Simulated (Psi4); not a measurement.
# GeHF2 (SMILES [F][GeH][F]): UB2PLYP/def2-SVP (density fitting, density fitting for correlation, sweep point 3)

Aim: the vertical electron affinity of GeHF2 at UB2PLYP/def2-SVP (density fitting, density fitting for correlation, sweep point 3), from 2 runs. The job is set up through a Python script.

Program for the calculation: Psi4 1.11.

4 further runs of the same task are left out: 4 set aside as unsound or not needed.

### 1 The structure to begin with

The species is GeHF2 (4 atoms), meant as a doublet with charge 0. SMILES: `[F][GeH][F]`. The shape is that of a PBE0-D4/def2-TZVP optimisation.

Bond lengths: F1–Ge2 1.732 Å, Ge2–F3 1.732 Å, Ge2–H4 1.564 Å. Angles: F1–Ge2–F3 103.8°, F1–Ge2–H4 106.9°, F3–Ge2–H4 107.0°.

### 2 A single-point energy at UB2PLYP/def2-SVP (density fitting, density fitting for correlation, sweep point 3)

Input file f2geh.py:

```python
import psi4

psi4.set_memory('1600 MB')
psi4.set_num_threads(1)
psi4.set_output_file('f2geh.out', False)

geom = psi4.geometry("""
0 2
F     -0.250300    -0.050400     1.551900
Ge     0.499400    -0.086500    -0.009500
F     -0.446800    -1.234800    -0.896800
H      0.253200     1.311400    -0.665800
units angstrom
symmetry c1
""")

psi4.set_options({
    'reference': 'uks',
    'puream': True,
    'scf_type': 'df',
    'dft_radial_points': 99,
    'dft_spherical_points': 590,
    'num_frozen_docc': 11,
    'd_convergence': 0.0001,
    'e_convergence': 0.0001,
    'maxiter': 150,
})

E = psi4.energy('b2plyp/def2-SVP')
print('E =', round(E, 9))
```

On the command line:

```sh
$ python f2geh.py
```

f2geh.out:

```text
[...]
  Running in c1 symmetry.
[...]
  Nuclear repulsion =  206.082072780868685
[...]
  Multiplicity = 2
[...]
  Nalpha       = 26
  Nbeta        = 25
[...]
    Number of basis functions: 65
[...]
   @DF-UKS iter   1: -2275.16498605795414   -3.00918e+00   3.34794e-02 DIIS/ADIIS
[...]
   @DF-UKS iter   6: -2276.18116948538727   -3.46965e-05   2.38290e-05 DIIS
[...]
   @S^2 Observed:                7.552744662E-01
[...]
    Orbital Energies [Eh]
    ---------------------
    Alpha Occupied:
       1A   -401.491850     2A    -50.812976     3A    -45.167117
       4A    -45.165729     5A    -45.165245     6A    -25.340900
       7A    -25.340856     8A     -6.690904     9A     -4.784494
      10A     -4.782184    11A     -4.779568    12A     -1.475288
      13A     -1.466713    14A     -1.459030    15A     -1.457680
      16A     -1.456553    17A     -1.307366    18A     -1.283276
      19A     -0.664683    20A     -0.551864    21A     -0.542595
      22A     -0.528550    23A     -0.504533    24A     -0.489416
      25A     -0.471489    26A     -0.317814
    Alpha Virtual:
[...]
  @DF-UKS Final Energy: -2276.18116948538727
   => Energetics <=
    Nuclear Repulsion Energy =            206.0820727808686854
    One-Electron Energy =               -3584.1597041496052043
    Two-Electron Energy =                1149.7182060567563440
    DFT Exchange-Correlation Energy =     -47.8217441734067137
    Empirical Dispersion Energy =           0.0000000000000000
    VV10 Nonlocal Energy =                  0.0000000000000000
    Total Energy =                      -2276.1811694853868175
[...]
 Multipole Moments:
 ------------------------------------------------------------------------------------
     Multipole            Electronic (a.u.)      Nuclear  (a.u.)        Total (a.u.)
 ------------------------------------------------------------------------------------
 L = 1.  Multiply by 2.5417464519 to convert [e a0] to [Debye]
 Dipole X            :          2.4453399           -1.5990694            0.8462705
 Dipole Y            :         -0.0122336            0.5568260            0.5445925
 Dipole Z            :         -0.1905468           -0.1408755           -0.3314223
 Magnitude           :                                                    1.0595260
[...]
```

Standard output:

```text
E = -2276.371606862
```

Run time: 6.9 s. Hardware: 1 thread of AMD EPYC 7R43 (Zen 3), shared host; peak memory 0.56 GiB.

### 3 The singlet anion, same level

Input file f2geh.py:

```python
import psi4

psi4.set_memory('1600 MB')
psi4.set_num_threads(1)
psi4.set_output_file('psi4.out', False)

mol = psi4.geometry("""
-1 1
F     -0.250300    -0.050400     1.551900
Ge     0.499400    -0.086500    -0.009500
F     -0.446800    -1.234800    -0.896800
H      0.253200     1.311400    -0.665800
units angstrom
symmetry c1
""")

psi4.set_options({
    'basis': 'def2-SVP',
    'reference': 'rks',
    'puream': True,
    'scf_type': 'df',
    'dft_radial_points': 99,
    'dft_spherical_points': 590,
    'num_frozen_docc': 11,
    'd_convergence': 0.0001,
    'e_convergence': 0.0001,
})

e_tot, wfn = psi4.energy("B2PLYP", molecule=mol, return_wfn=True)
print(f'total energy {e_tot:.8f} hartree = {e_tot * 27.211386:.5f} eV')
for k, v in sorted(psi4.core.scalar_variables().items()):
    print(f'{k:45s} {v:18.10f}')
```

On the command line:

```sh
$ python f2geh.py
```

psi4.out:

```text
[...]
  Running in c1 symmetry.
[...]
  Nuclear repulsion =  206.082072780868685
[...]
  Multiplicity = 1
[...]
  Nalpha       = 26
  Nbeta        = 26
[...]
    Number of basis functions: 65
[...]
   @DF-RKS iter   1: -2275.02799624013005   -2.87219e+00   3.45686e-02 ADIIS/DIIS
[...]
   @DF-RKS iter   6: -2276.22720842619538   -2.75291e-05   1.46791e-05 DIIS
[...]
    Orbital Energies [Eh]
    ---------------------
    Doubly Occupied:
       1A   -401.179843     2A    -50.502420     3A    -44.855667
       4A    -44.855329     5A    -44.854811     6A    -25.085997
       7A    -25.085954     8A     -6.378878     9A     -4.472547
      10A     -4.470596    11A     -4.466387    12A     -1.171935
      13A     -1.158986    14A     -1.146248    15A     -1.145709
      16A     -1.143931    17A     -1.053116    18A     -1.028194
      19A     -0.397758    20A     -0.303282    21A     -0.289880
      22A     -0.279543    23A     -0.258846    24A     -0.247926
      25A     -0.204684    26A      0.003487
[...]
  @DF-RKS Final Energy: -2276.22720842619538
   => Energetics <=
    Nuclear Repulsion Energy =            206.0820727808686854
    One-Electron Energy =               -3598.5850699244142561
    Two-Electron Energy =                1164.2485343208197719
    DFT Exchange-Correlation Energy =     -47.9727456034699813
    Empirical Dispersion Energy =           0.0000000000000000
    VV10 Nonlocal Energy =                  0.0000000000000000
    Total Energy =                      -2276.2272084261958298
[...]
 Multipole Moments:
 ------------------------------------------------------------------------------------
     Multipole            Electronic (a.u.)      Nuclear  (a.u.)        Total (a.u.)
 ------------------------------------------------------------------------------------
 L = 1.  Multiply by 2.5417464519 to convert [e a0] to [Debye]
 Dipole X            :          1.3207276           -1.5990694           -0.2783417
 Dipole Y            :         -0.4302284            0.5568260            0.1265976
 Dipole Z            :          0.1018747           -0.1408755           -0.0390008
 Magnitude           :                                                    0.3082566
[...]
```

On the terminal:

```text
total energy -2276.42117972 hartree = -61944.57542 eV
B2PLYP DOUBLE-HYBRID CORRECTION ENERGY             -0.1939712979
B2PLYP TOTAL ENERGY                             -2276.4211797241
CURRENT ENERGY                                  -2276.4211797241
CURRENT REFERENCE ENERGY                        -2276.2272084262
DD SOLVATION ENERGY                                 0.0000000000
DFT FUNCTIONAL TOTAL ENERGY                     -2276.2272084262
DFT TOTAL ENERGY                                -2276.4211797241
DFT VV10 ENERGY                                     0.0000000000
DFT XC ENERGY                                     -47.9727456035
DOUBLE-HYBRID CORRECTION ENERGY                    -0.1939712979
GRID ELECTRONS ALPHA                               26.0000015524
GRID ELECTRONS BETA                                26.0000015524
GRID ELECTRONS TOTAL                               52.0000031048
NUCLEAR REPULSION ENERGY                          206.0820727809
ONE-ELECTRON ENERGY                             -3598.5850699244
PCM POLARIZATION ENERGY                             0.0000000000
PE ENERGY                                           0.0000000000
SCF ITERATION ENERGY                            -2276.2272084262
SCF ITERATIONS                                      6.0000000000
SCF TOTAL ENERGY                                -2276.2272084262
TWO-ELECTRON ENERGY                              1164.2485343208
XC GRID RADIAL POINTS                              99.0000000000
XC GRID SPHERICAL POINTS                          590.0000000000
XC GRID TOTAL POINTS                           224037.0000000000
```

Run time: 5.1 s. Hardware: 1 thread of AMD EPYC 7R43 (Zen 3), shared host; peak memory 0.56 GiB.

### 4 What came out

At UB2PLYP/def2-SVP (density fitting, density fitting for correlation, sweep point 3), 11 core orbitals frozen:

| quantity | value |
| --- | --- |
| doublet GeHF2: total energy | -2276.37161 Eh |
| doublet GeHF2: HOMO energy (SCF part's orbitals) (highest over α and β) | -8.65 eV |
| doublet GeHF2: LUMO energy (SCF part's orbitals) (lowest over α and β) | -2.61 eV |
| doublet GeHF2: ⟨S²⟩ | 0.755 |
| singlet anion: total energy | -2276.42118 Eh |
| singlet anion: HOMO energy (SCF part's orbitals) | 0.09 eV |
| singlet anion: LUMO energy (SCF part's orbitals) | 8.15 eV |
| singlet anion: HOMO–LUMO gap (to an unbound level, set by the basis) | 8.05 eV |
| vertical electron affinity (to the singlet anion) | 1.349 eV |

**Reading.** At fixed nuclei the extra electron is bound by 1.35 eV (130 kJ/mol). The basis has no diffuse functions, so the error can be as large as this value. The HOMO (singlet anion) lies at positive energy, 0.09 eV; only total energies tell whether the electron is bound.
